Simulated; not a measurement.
# The pair ClH···GeH₄: a pair, distance and angle

A grid of calculations on the pair ClH···GeH₄, to see where the energy is lowest and how it rises around there.

Computed with an electronic-structure code. Level: RKS PBE-D4/def2-SVPD.

### Step 1. The system as given

7 atoms, charge 0, spin multiplicity 1.

Atoms are counted from 1 here; the program's logs count them from 0.

Bond lengths: Cl1–H2 1.299 Å, Ge3–H4 1.544 Å, Ge3–H5 1.543 Å, Ge3–H6 1.546 Å, Ge3–H7 1.547 Å. Angles: H4–Ge3–H5 109.9°, H4–Ge3–H6 109.4°, H4–Ge3–H7 109.5°, H5–Ge3–H6 109.5°, H5–Ge3–H7 109.6°, H6–Ge3–H7 109.0°.

As a file:

```csv
atom,x (Å),y (Å),z (Å)
Cl1,-0.7917,0.0208,-2.6505
H2,0.4933,-0.0899,-2.8042
Ge3,0.0551,0.0134,1.0900
H4,-0.4017,-1.4076,0.6949
H5,-1.0920,1.0185,0.8541
H6,1.2775,0.4164,0.2329
H7,0.4593,0.0283,2.5827
```

This geometry comes from a loose relaxation at PBE in a small basis, which is not shown.

### Step 5. Setting up the map

- distance Ge3···Cl1: 13 values from 3.817 to 5.217 Å
- turn of Cl1, H2 about Ge3: 13 values from −120 to 120 °

Nothing else is relaxed (both partners rigid). Energies count from the two partners far apart, frozen as in the relaxed pair, each in its own basis (no counterpoise correction). Points are written as (first, second).

(The set-up runs are not shown.)

### Step 6. Point (4.611 Å, 0°)

Contents of input.yaml:

```yaml
crystal:
  periodic: [false, false, false]
  atoms:
    - { symbol: Cl, position_ang: [0.471663, 0.194157, -3.448006] }
    - { symbol: H, position_ang: [0.294842, 0.120251, -2.152609] }
    - { symbol: Ge, position_ang: [-0.152433, -0.062506, 1.113348] }
    - { symbol: H, position_ang: [-0.629926, -1.48895, 1.457738] }
    - { symbol: H, position_ang: [-1.21883, 0.978554, 1.513772] }
    - { symbol: H, position_ang: [0.060974, 0.023352, -0.423016] }
    - { symbol: H, position_ang: [1.191678, 0.242531, 1.807352] }
basis:
  gaussian: { orbitals: def2-SVPD }
hamiltonian:
  xc: pbe
  dispersion: d4
output:
  forces: true
```

Started as:

```bash
$ dft run input.yaml --threads 1 --pin off --max-ram 2560MiB --backend cpu --events-out ev --progress --plain --runs-dir out
```

Further runs follow: all other points of the grid.

**Question.** What will these runs give? Wanted: lowest point; highest computed point; dipole moment; largest force on an atom.

As calculated:

| quantity | value |
| --- | --- |
| lowest point | (4.611 Å, 0°), −10.1 kJ/mol |
| highest computed point | (3.817 Å, 0°), 52.6 kJ/mol above the lowest |
| dipole moment (D) | 1.35 at (5.217 Å, 120°) to 2.90 at (3.817 Å, 0°); 2.05 at the lowest point |
| largest force on an atom (eV/Å) | 0.05 at (4.611 Å, 0°) to 2.35 at (3.817 Å, 0°); 0.05 at the lowest point |
| time for the whole task | 10 min on 1 thread, shared host |

**Reading.** The lowest computed point is at (4.611 Å, 0°), −10.1 kJ/mol from the two partners far apart, frozen as in the relaxed pair, each in its own basis (no counterpoise correction). The grid is coarse, so the true minimum lies between grid points and may sit elsewhere than the lowest one. There is a further well near (4.476 Å, −120°) (1.6 kJ/mol above the lowest at that grid point). The highest computed point, (3.817 Å, 0°), lies 52.6 kJ/mol above the lowest. On the interpolated surface the easiest way out of the lowest well to the well at (4.476 Å, −120°) passes a barrier of about 3.2 kJ/mol. Round the minimum the two coordinates are nearly uncoupled. Between some neighbouring points the energy changes steeply; a change of electronic state there was not ruled out. Without a counterpoise correction the wells come out somewhat too deep.

Hardware used for the timed run behind this: one thread of Intel Xeon Platinum 8488C (Sapphire Rapids). The machine was shared with other jobs. The program was a development build.
